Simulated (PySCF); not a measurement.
# Fr⁻ at other levels of theory, part 2 of 2

PySCF 2.14.0; each run moves one setting of the base script, with the edits that it forces.

### 5 0.5*hf+0.5*b88,lyp (RKS)

Variant 3 changes functional: none (Hartree–Fock) → 0.5*hf+0.5*b88,lyp; SCF type: RHF → RKS; step after the SCF: mp2 → analyze.

input.py

```python
from pyscf import gto, dft

mol = gto.M(
    atom='Fr 0 0 0',
    basis='jorge-tzp-dkh',
    charge=-1,
    spin=0,
    symmetry=True,
    verbose=4,
)
mf = dft.RKS(mol, xc='0.5*hf+0.5*b88,lyp')
mf = mf.sfx2c1e()
mf.kernel()
mf.analyze()
print('orbital energies (hartree):', mf.mo_energy[..., max(0, mol.nelec[1]-3):mol.nelec[0]+3].round(4))
```

The run is started by

```console
OMP_NUM_THREADS=1 python input.py
```

The program printed:

```text
[... 56 set-up lines left out, the same as in an earlier log ...]
XC functionals = 0.5*hf+0.5*b88,lyp
    A. D. Becke.,  Phys. Rev. A 38, 3098 (1988)
    C. Lee, W. Yang, and R. G. Parr.,  Phys. Rev. B 37, 785 (1988)
    B. Miehlich, A. Savin, H. Stoll, and H. Preuss.,  Chem. Phys. Lett. 157, 200 (1989)
[... 18 set-up lines left out, the same as in an earlier log ...]
init E= -24225.1394175578
HOMO (s+0) = -0.131536484325715  LUMO (d+0) = 0.01592167150693  gap/eV = 4.01254
cycle= 1 E= -24236.149626702  delta_E=  -11  |g|= 0.932  |ddm|= 3.39
HOMO (s+0) = 0.0312160163533195  LUMO (d+0) = 0.292350598789888  gap/eV = 7.10583
cycle= 2 E= -24236.1862335138  delta_E= -0.0366  |g|= 0.299  |ddm|= 2.69
HOMO (s+0) = 0.0192940495743055  LUMO (d+0) = 0.258939315470908  gap/eV = 6.52108
cycle= 3 E= -24236.1979739466  delta_E= -0.0117  |g|= 0.0659  |ddm|= 0.816
HOMO (s+0) = 0.0197076273813215  LUMO (d+0) = 0.26144361665184  gap/eV = 6.57797
cycle= 4 E= -24236.1985823468  delta_E= -0.000608  |g|= 0.000716  |ddm|= 0.174
HOMO (s+0) = 0.01954859331937  LUMO (d+0) = 0.261082380202034  gap/eV = 6.57247
cycle= 5 E= -24236.1985827287  delta_E= -3.82e-07  |g|= 4.07e-05  |ddm|= 0.00908
HOMO (s+0) = 0.0195449434661401  LUMO (d+0) = 0.261071667501124  gap/eV = 6.57228
cycle= 6 E= -24236.1985827293  delta_E= -5.89e-10  |g|= 2.78e-06  |ddm|= 0.000373
HOMO (s+0) = 0.0195453477410508  LUMO (d+0) = 0.261072828647986  gap/eV = 6.57230
Extra cycle  E= -24236.1985827293  delta_E= -3.64e-12  |g|= 1.5e-06  |ddm|= 1.53e-05
converged SCF energy = -24236.1985827293
**** SCF Summaries ****
Total Energy =                      -24236.198582729291957
Nuclear Repulsion Energy =               0.000000000000000
One-electron Energy =               -32940.271288036419719
Two-electron Energy =                 8704.072705307127762
Two-electron Coulomb Energy =         9139.236887308186851
DFT Exchange-Correlation Energy =     -435.164182001058521
HOMO-LUMO gap [eV] =                     6.572297517396796
Wave-function symmetry id = 0
occupancy for each irrep:    s+0  p-1  p+0  p+1  d-2  d-1  d+0  d+1  d+2  f-3  f-2  f-1  f+0  f+1  f+2  f+3
                               7    5    5    5    3    3    3    3    3    1    1    1    1    1    1    1
**** MO energy ****
MO #1 (s+0 #1), energy= -3728.8013681861 occ= 2
MO #2 (s+0 #2), energy= -685.096302500871 occ= 2
MO #3 (p-1 #1), energy= -585.392637749062 occ= 2
MO #4 (p+0 #1), energy= -585.392637749064 occ= 2
MO #5 (p+1 #1), energy= -585.392637749069 occ= 2
MO #6 (s+0 #3), energy= -171.20553002394 occ= 2
MO #7 (p-1 #2), energy= -142.363647639996 occ= 2
MO #8 (p+0 #2), energy= -142.363647639994 occ= 2
MO #9 (p+1 #2), energy= -142.363647639988 occ= 2
MO #10 (d-2 #1), energy= -113.795809588467 occ= 2
MO #11 (d-1 #1), energy= -113.795809588467 occ= 2
MO #12 (d+0 #1), energy= -113.795809588457 occ= 2
MO #13 (d+1 #1), energy= -113.795809588468 occ= 2
MO #14 (d+2 #1), energy= -113.795809588472 occ= 2
MO #15 (s+0 #4), energy= -42.3722598267141 occ= 2
MO #16 (p-1 #3), energy= -32.6354424818006 occ= 2
MO #17 (p+0 #3), energy= -32.6354424818087 occ= 2
MO #18 (p+1 #3), energy= -32.6354424818138 occ= 2
MO #19 (d-2 #2), energy= -20.6277689482538 occ= 2
MO #20 (d-1 #2), energy= -20.6277689482448 occ= 2
MO #21 (d+0 #2), energy= -20.627768948229 occ= 2
MO #22 (d+1 #2), energy= -20.6277689483268 occ= 2
MO #23 (d+2 #2), energy= -20.6277689482852 occ= 2
MO #24 (f-3 #1), energy= -10.0267845811242 occ= 2
MO #25 (f-2 #1), energy= -10.0267845811092 occ= 2
MO #26 (f-1 #1), energy= -10.0267845811079 occ= 2
MO #27 (f+0 #1), energy= -10.0267845811011 occ= 2
MO #28 (f+1 #1), energy= -10.026784581107 occ= 2
MO #29 (f+2 #1), energy= -10.0267845811108 occ= 2
MO #30 (f+3 #1), energy= -10.0267845811074 occ= 2
MO #31 (s+0 #5), energy= -8.68879192991699 occ= 2
MO #32 (p-1 #4), energy= -5.7200164901439 occ= 2
MO #33 (p+0 #4), energy= -5.72001649013634 occ= 2
MO #34 (p+1 #4), energy= -5.72001649012719 occ= 2
MO #35 (d-2 #3), energy= -1.99782255137265 occ= 2
MO #36 (d-1 #3), energy= -1.99782255139824 occ= 2
MO #37 (d+0 #3), energy= -1.99782255139324 occ= 2
MO #38 (d+1 #3), energy= -1.99782255137485 occ= 2
MO #39 (d+2 #3), energy= -1.99782255138076 occ= 2
MO #40 (s+0 #6), energy= -1.07706916137556 occ= 2
MO #41 (p-1 #5), energy= -0.398384417061052 occ= 2
MO #42 (p+0 #5), energy= -0.398384417069904 occ= 2
MO #43 (p+1 #5), energy= -0.398384417070328 occ= 2
MO #44 (s+0 #7), energy= 0.0195453477410508 occ= 2
MO #45 (d-2 #4), energy= 0.261072828669297 occ= 0
MO #46 (d-1 #4), energy= 0.261072828666965 occ= 0
MO #47 (d+0 #4), energy= 0.261072828647986 occ= 0
MO #48 (d+1 #4), energy= 0.26107282865068 occ= 0
MO #49 (d+2 #4), energy= 0.261072828665502 occ= 0
MO #50 (s+0 #8), energy= 0.481182258907034 occ= 0
MO #51 (p-1 #6), energy= 0.570648863072283 occ= 0
MO #52 (p+0 #6), energy= 0.570648863066715 occ= 0
MO #53 (p+1 #6), energy= 0.570648863064364 occ= 0
MO #54 (d-2 #5), energy= 0.89468978066722 occ= 0
MO #55 (d-1 #5), energy= 0.894689780662053 occ= 0
MO #56 (d+0 #5), energy= 0.894689780658143 occ= 0
MO #57 (d+1 #5), energy= 0.894689780668485 occ= 0
MO #58 (d+2 #5), energy= 0.894689780664811 occ= 0
MO #59 (f-3 #2), energy= 1.61923311225939 occ= 0
MO #60 (f-2 #2), energy= 1.61923311225838 occ= 0
MO #61 (f-1 #2), energy= 1.61923311226058 occ= 0
MO #62 (f+0 #2), energy= 1.6192331122633 occ= 0
MO #63 (f+1 #2), energy= 1.6192331122626 occ= 0
MO #64 (f+2 #2), energy= 1.61923311225797 occ= 0
MO #65 (f+3 #2), energy= 1.6192331122646 occ= 0
MO #66 (s+0 #9), energy= 3.43714098414175 occ= 0
MO #67 (s+0 #10), energy= 4103.28439633975 occ= 0
 ** Mulliken pop on meta-lowdin orthogonal AOs  **
 ** Mulliken pop  **
pop of  0 Fr 1s           2.00000
pop of  0 Fr 2s           1.99967
pop of  0 Fr 3s           1.99975
pop of  0 Fr 4s           1.99988
pop of  0 Fr 5s           1.99971
pop of  0 Fr 6s           1.99733
pop of  0 Fr 7s           1.99212
pop of  0 Fr 8s           0.00723
pop of  0 Fr 9s           0.00295
pop of  0 Fr 10s          0.00137
pop of  0 Fr 2px          2.00000
pop of  0 Fr 2py          2.00000
pop of  0 Fr 2pz          2.00000
pop of  0 Fr 3px          2.00000
pop of  0 Fr 3py          2.00000
pop of  0 Fr 3pz          2.00000
pop of  0 Fr 4px          2.00000
pop of  0 Fr 4py          2.00000
pop of  0 Fr 4pz          2.00000
pop of  0 Fr 5px          1.99997
pop of  0 Fr 5py          1.99997
pop of  0 Fr 5pz          1.99997
pop of  0 Fr 6px          1.99958
pop of  0 Fr 6py          1.99958
pop of  0 Fr 6pz          1.99958
pop of  0 Fr 7px          0.00045
pop of  0 Fr 7py          0.00045
pop of  0 Fr 7pz          0.00045
pop of  0 Fr 3dxy         2.00000
pop of  0 Fr 3dyz         2.00000
pop of  0 Fr 3dz^2        2.00000
pop of  0 Fr 3dxz         2.00000
pop of  0 Fr 3dx2-y2      2.00000
pop of  0 Fr 4dxy         1.99985
pop of  0 Fr 4dyz         1.99985
pop of  0 Fr 4dz^2        1.99985
pop of  0 Fr 4dxz         1.99985
pop of  0 Fr 4dx2-y2      1.99985
pop of  0 Fr 5dxy         1.99692
pop of  0 Fr 5dyz         1.99692
pop of  0 Fr 5dz^2        1.99692
pop of  0 Fr 5dxz         1.99692
pop of  0 Fr 5dx2-y2      1.99692
pop of  0 Fr 6dxy         0.00014
pop of  0 Fr 6dyz         0.00014
pop of  0 Fr 6dz^2        0.00014
pop of  0 Fr 6dxz         0.00014
pop of  0 Fr 6dx2-y2      0.00014
pop of  0 Fr 7dxy         0.00309
pop of  0 Fr 7dyz         0.00309
pop of  0 Fr 7dz^2        0.00309
pop of  0 Fr 7dxz         0.00309
pop of  0 Fr 7dx2-y2      0.00309
pop of  0 Fr 4f-3         1.99978
pop of  0 Fr 4f-2         1.99978
pop of  0 Fr 4f-1         1.99978
pop of  0 Fr 4f+0         1.99978
pop of  0 Fr 4f+1         1.99978
pop of  0 Fr 4f+2         1.99978
pop of  0 Fr 4f+3         1.99978
pop of  0 Fr 5f-3         0.00022
pop of  0 Fr 5f-2         0.00022
pop of  0 Fr 5f-1         0.00022
pop of  0 Fr 5f+0         0.00022
pop of  0 Fr 5f+1         0.00022
pop of  0 Fr 5f+2         0.00022
pop of  0 Fr 5f+3         0.00022
 ** Mulliken atomic charges  **
charge of    0Fr =     -1.00000
Dipole moment(X, Y, Z, Debye): -0.00000, -0.00000, -0.00000
orbital energies (hartree): [-0.3984 -0.3984  0.0195  0.2611  0.2611  0.2611]
```

It took 4.8 s on 1 thread of Arm Neoverse N1, shared host.

This run: E(SCF) = -24236.198583 Eh, 6 cycles.

### 6 Slater, (RKS)

Variant 4 changes functional: none (Hartree–Fock) → slater,; SCF type: RHF → RKS; step after the SCF: mp2 → analyze.

input.py

```python
from pyscf import gto, dft

mol = gto.M(
    atom='Fr 0 0 0',
    basis='jorge-tzp-dkh',
    charge=-1,
    spin=0,
    symmetry=True,
    verbose=4,
)
mf = dft.RKS(mol, xc='slater,')
mf = mf.sfx2c1e()
mf.kernel()
mf.analyze()
print('orbital energies (hartree):', mf.mo_energy[..., max(0, mol.nelec[1]-3):mol.nelec[0]+3].round(4))
```

The run is started by

```console
OMP_NUM_THREADS=1 python input.py
```

The program printed:

```text
[... 56 set-up lines left out, the same as in an earlier log ...]
XC functionals = slater,
    P. A. M. Dirac.,  Math. Proc. Cambridge Philos. Soc. 26, 376 (1930)
    F. Bloch.,  Z. Phys. 57, 545 (1929)
[... 18 set-up lines left out, the same as in an earlier log ...]
init E= -24202.1501620518
HOMO (s+0) = -0.118987101717564  LUMO (d+0) = -0.01354698338381  gap/eV = 2.86917
cycle= 1 E= -24212.9446221479  delta_E= -10.8  |g|= 1.38  |ddm|= 4.37
HOMO (s+0) = 0.0784729421613015  LUMO (d+0) = 0.269407804285609  gap/eV = 5.19560
cycle= 2 E= -24212.9703302433  delta_E= -0.0257  |g|= 0.483  |ddm|= 4.07
HOMO (s+0) = 0.058799716534606  LUMO (d+0) = 0.217105955270586  gap/eV = 4.30773
cycle= 3 E= -24213.0010011786  delta_E= -0.0307  |g|= 0.219  |ddm|= 1.95
HOMO (s+0) = 0.06227302389057  LUMO (d+0) = 0.229012277204507  gap/eV = 4.53721
cycle= 4 E= -24213.0094130018  delta_E= -0.00841  |g|= 0.002  |ddm|= 0.636
HOMO (s+0) = 0.0622589989053369  LUMO (d+0) = 0.22904298255849  gap/eV = 4.53842
cycle= 5 E= -24213.0094135088  delta_E= -5.07e-07  |g|= 0.000243  |ddm|= 0.00376
HOMO (s+0) = 0.0622395488079721  LUMO (d+0) = 0.228991519553189  gap/eV = 4.53755
cycle= 6 E= -24213.0094135273  delta_E= -1.84e-08  |g|= 2.01e-05  |ddm|= 0.00132
HOMO (s+0) = 0.0622409525826954  LUMO (d+0) = 0.228995192313613  gap/eV = 4.53761
cycle= 7 E= -24213.0094135274  delta_E= -1.31e-10  |g|= 1.02e-07  |ddm|= 9.66e-05
HOMO (s+0) = 0.0622410056511548  LUMO (d+0) = 0.228995280408684  gap/eV = 4.53761
Extra cycle  E= -24213.0094135274  delta_E= -7.28e-12  |g|= 4.34e-08  |ddm|= 8.39e-07
converged SCF energy = -24213.0094135274
**** SCF Summaries ****
Total Energy =                      -24213.009413527390279
Nuclear Repulsion Energy =               0.000000000000000
One-electron Energy =               -32937.193968993975432
Two-electron Energy =                 8724.184555466586971
Two-electron Coulomb Energy =         9136.027627194891465
DFT Exchange-Correlation Energy =     -411.843071728304722
HOMO-LUMO gap [eV] =                     4.537614940912270
Wave-function symmetry id = 0
occupancy for each irrep:    s+0  p-1  p+0  p+1  d-2  d-1  d+0  d+1  d+2  f-3  f-2  f-1  f+0  f+1  f+2  f+3
                               7    5    5    5    3    3    3    3    3    1    1    1    1    1    1    1
**** MO energy ****
MO #1 (s+0 #1), energy= -3710.22619561788 occ= 2
MO #2 (s+0 #2), energy= -678.627027761175 occ= 2
MO #3 (p-1 #1), energy= -580.176684004527 occ= 2
MO #4 (p+0 #1), energy= -580.176684004529 occ= 2
MO #5 (p+1 #1), energy= -580.176684004533 occ= 2
MO #6 (s+0 #3), energy= -168.054312202054 occ= 2
MO #7 (p-1 #2), energy= -139.7803307043 occ= 2
MO #8 (p+0 #2), energy= -139.780330704298 occ= 2
MO #9 (p+1 #2), energy= -139.780330704292 occ= 2
MO #10 (d-2 #1), energy= -111.754746427283 occ= 2
MO #11 (d-1 #1), energy= -111.754746427283 occ= 2
MO #12 (d+0 #1), energy= -111.754746427274 occ= 2
MO #13 (d+1 #1), energy= -111.754746427284 occ= 2
MO #14 (d+2 #1), energy= -111.754746427288 occ= 2
MO #15 (s+0 #4), energy= -40.7027201278415 occ= 2
MO #16 (p-1 #3), energy= -31.2035517224361 occ= 2
MO #17 (p+0 #3), energy= -31.2035517224438 occ= 2
MO #18 (p+1 #3), energy= -31.2035517224493 occ= 2
MO #19 (d-2 #2), energy= -19.5649835423303 occ= 2
MO #20 (d-1 #2), energy= -19.5649835423214 occ= 2
MO #21 (d+0 #2), energy= -19.5649835423058 occ= 2
MO #22 (d+1 #2), energy= -19.5649835424033 occ= 2
MO #23 (d+2 #2), energy= -19.5649835423617 occ= 2
MO #24 (f-3 #1), energy= -9.35714619471061 occ= 2
MO #25 (f-2 #1), energy= -9.35714619469572 occ= 2
MO #26 (f-1 #1), energy= -9.35714619469433 occ= 2
MO #27 (f+0 #1), energy= -9.35714619468758 occ= 2
MO #28 (f+1 #1), energy= -9.35714619469328 occ= 2
MO #29 (f+2 #1), energy= -9.35714619469736 occ= 2
MO #30 (f+3 #1), energy= -9.35714619469358 occ= 2
MO #31 (s+0 #5), energy= -8.08523933350261 occ= 2
MO #32 (p-1 #4), energy= -5.22410734851824 occ= 2
MO #33 (p+0 #4), energy= -5.22410734851051 occ= 2
MO #34 (p+1 #4), energy= -5.22410734850111 occ= 2
MO #35 (d-2 #3), energy= -1.72043920091741 occ= 2
MO #36 (d-1 #3), energy= -1.72043920094375 occ= 2
MO #37 (d+0 #3), energy= -1.72043920093835 occ= 2
MO #38 (d+1 #3), energy= -1.72043920091909 occ= 2
MO #39 (d+2 #3), energy= -1.72043920092528 occ= 2
MO #40 (s+0 #6), energy= -0.864020958848268 occ= 2
MO #41 (p-1 #5), energy= -0.259746933842089 occ= 2
MO #42 (p+0 #5), energy= -0.259746933851448 occ= 2
MO #43 (p+1 #5), energy= -0.259746933850376 occ= 2
MO #44 (s+0 #7), energy= 0.0622410056511548 occ= 2
MO #45 (d-2 #4), energy= 0.228995280430032 occ= 0
MO #46 (d-1 #4), energy= 0.228995280427672 occ= 0
MO #47 (d+0 #4), energy= 0.228995280408684 occ= 0
MO #48 (d+1 #4), energy= 0.228995280411327 occ= 0
MO #49 (d+2 #4), energy= 0.22899528042575 occ= 0
MO #50 (s+0 #8), energy= 0.428526112970431 occ= 0
MO #51 (p-1 #6), energy= 0.514487401813005 occ= 0
MO #52 (p+0 #6), energy= 0.514487401807356 occ= 0
MO #53 (p+1 #6), energy= 0.514487401805615 occ= 0
MO #54 (d-2 #5), energy= 0.826402580723512 occ= 0
MO #55 (d-1 #5), energy= 0.826402580718563 occ= 0
MO #56 (d+0 #5), energy= 0.826402580714485 occ= 0
MO #57 (d+1 #5), energy= 0.826402580725052 occ= 0
MO #58 (d+2 #5), energy= 0.826402580721716 occ= 0
MO #59 (f-3 #2), energy= 1.45749802534682 occ= 0
MO #60 (f-2 #2), energy= 1.45749802534578 occ= 0
MO #61 (f-1 #2), energy= 1.45749802534788 occ= 0
MO #62 (f+0 #2), energy= 1.45749802535062 occ= 0
MO #63 (f+1 #2), energy= 1.45749802535001 occ= 0
MO #64 (f+2 #2), energy= 1.4574980253454 occ= 0
MO #65 (f+3 #2), energy= 1.45749802535206 occ= 0
MO #66 (s+0 #9), energy= 3.2273416164183 occ= 0
MO #67 (s+0 #10), energy= 4094.72993824715 occ= 0
 ** Mulliken pop on meta-lowdin orthogonal AOs  **
 ** Mulliken pop  **
pop of  0 Fr 1s           2.00000
pop of  0 Fr 2s           1.99965
pop of  0 Fr 3s           1.99975
pop of  0 Fr 4s           1.99988
pop of  0 Fr 5s           1.99946
pop of  0 Fr 6s           1.99461
pop of  0 Fr 7s           1.99305
pop of  0 Fr 8s           0.00876
pop of  0 Fr 9s           0.00307
pop of  0 Fr 10s          0.00177
pop of  0 Fr 2px          2.00000
pop of  0 Fr 2py          2.00000
pop of  0 Fr 2pz          2.00000
pop of  0 Fr 3px          2.00000
pop of  0 Fr 3py          2.00000
pop of  0 Fr 3pz          2.00000
pop of  0 Fr 4px          2.00000
pop of  0 Fr 4py          2.00000
pop of  0 Fr 4pz          2.00000
pop of  0 Fr 5px          1.99995
pop of  0 Fr 5py          1.99995
pop of  0 Fr 5pz          1.99995
pop of  0 Fr 6px          1.99995
pop of  0 Fr 6py          1.99995
pop of  0 Fr 6pz          1.99995
pop of  0 Fr 7px          0.00010
pop of  0 Fr 7py          0.00010
pop of  0 Fr 7pz          0.00010
pop of  0 Fr 3dxy         2.00000
pop of  0 Fr 3dyz         2.00000
pop of  0 Fr 3dz^2        2.00000
pop of  0 Fr 3dxz         2.00000
pop of  0 Fr 3dx2-y2      2.00000
pop of  0 Fr 4dxy         1.99979
pop of  0 Fr 4dyz         1.99979
pop of  0 Fr 4dz^2        1.99979
pop of  0 Fr 4dxz         1.99979
pop of  0 Fr 4dx2-y2      1.99979
pop of  0 Fr 5dxy         1.99605
pop of  0 Fr 5dyz         1.99605
pop of  0 Fr 5dz^2        1.99605
pop of  0 Fr 5dxz         1.99605
pop of  0 Fr 5dx2-y2      1.99605
pop of  0 Fr 6dxy         0.00015
pop of  0 Fr 6dyz         0.00015
pop of  0 Fr 6dz^2        0.00015
pop of  0 Fr 6dxz         0.00015
pop of  0 Fr 6dx2-y2      0.00015
pop of  0 Fr 7dxy         0.00402
pop of  0 Fr 7dyz         0.00402
pop of  0 Fr 7dz^2        0.00402
pop of  0 Fr 7dxz         0.00402
pop of  0 Fr 7dx2-y2      0.00402
pop of  0 Fr 4f-3         1.99986
pop of  0 Fr 4f-2         1.99986
pop of  0 Fr 4f-1         1.99986
pop of  0 Fr 4f+0         1.99986
pop of  0 Fr 4f+1         1.99986
pop of  0 Fr 4f+2         1.99986
pop of  0 Fr 4f+3         1.99986
pop of  0 Fr 5f-3         0.00014
pop of  0 Fr 5f-2         0.00014
pop of  0 Fr 5f-1         0.00014
pop of  0 Fr 5f+0         0.00014
pop of  0 Fr 5f+1         0.00014
pop of  0 Fr 5f+2         0.00014
pop of  0 Fr 5f+3         0.00014
 ** Mulliken atomic charges  **
charge of    0Fr =     -1.00000
Dipole moment(X, Y, Z, Debye): -0.00000, -0.00000, -0.00000
orbital energies (hartree): [-0.2597 -0.2597  0.0622  0.229   0.229   0.229 ]
```

Run time: 4.1 s. Hardware: 1 thread of Arm Neoverse N1, shared host.

The functional (slater,) was meant as a poor choice, so the numbers below may not describe Fr⁻ as the base run means it. Outcome: E(SCF) = -24213.009414 Eh, 7 cycles.

### 7 All runs together

What follows sums up all 2 parts.

| run | E(SCF) (hartree) | from base (eV) | cycles | gap (eV) | after the SCF |
| --- | --- | --- | --- | --- | --- |
| base | -24230.012089 | 0 | 7 | 9.05 | MP2 correlation -11.378 eV, core frozen |
| revpbe (RKS) | -24237.179230 | not comparable | 7 | 4.48 | n/a |
| ROHF | -24230.012089 | 0.0000 | 7 | n/a | MP2 correlation -11.378 eV, core frozen |
| 0.5*hf+0.5*b88,lyp (RKS) | -24236.198583 | not comparable | 6 | 6.57 | n/a |
| slater, (RKS) (poor choice) | -24213.009414 | not comparable | 7 | 4.54 | n/a |

Wall time on 1 thread of Arm Neoverse N1, shared host, start-up included: base 3.3 s; revpbe (RKS) 4.9 s; ROHF 3.8 s; 0.5*hf+0.5*b88,lyp (RKS) 4.8 s; slater, (RKS) (poor choice) 4.1 s.

The highest filled level of this anion is positive: the basis lacks diffuse functions or the electron is not bound, so these numbers hang on the basis. The SCF energy stays the same, to the digits that matter, with ROHF. A lower total energy from another functional means nothing by itself. Rows marked «poor choice» come from settings spoiled on purpose.
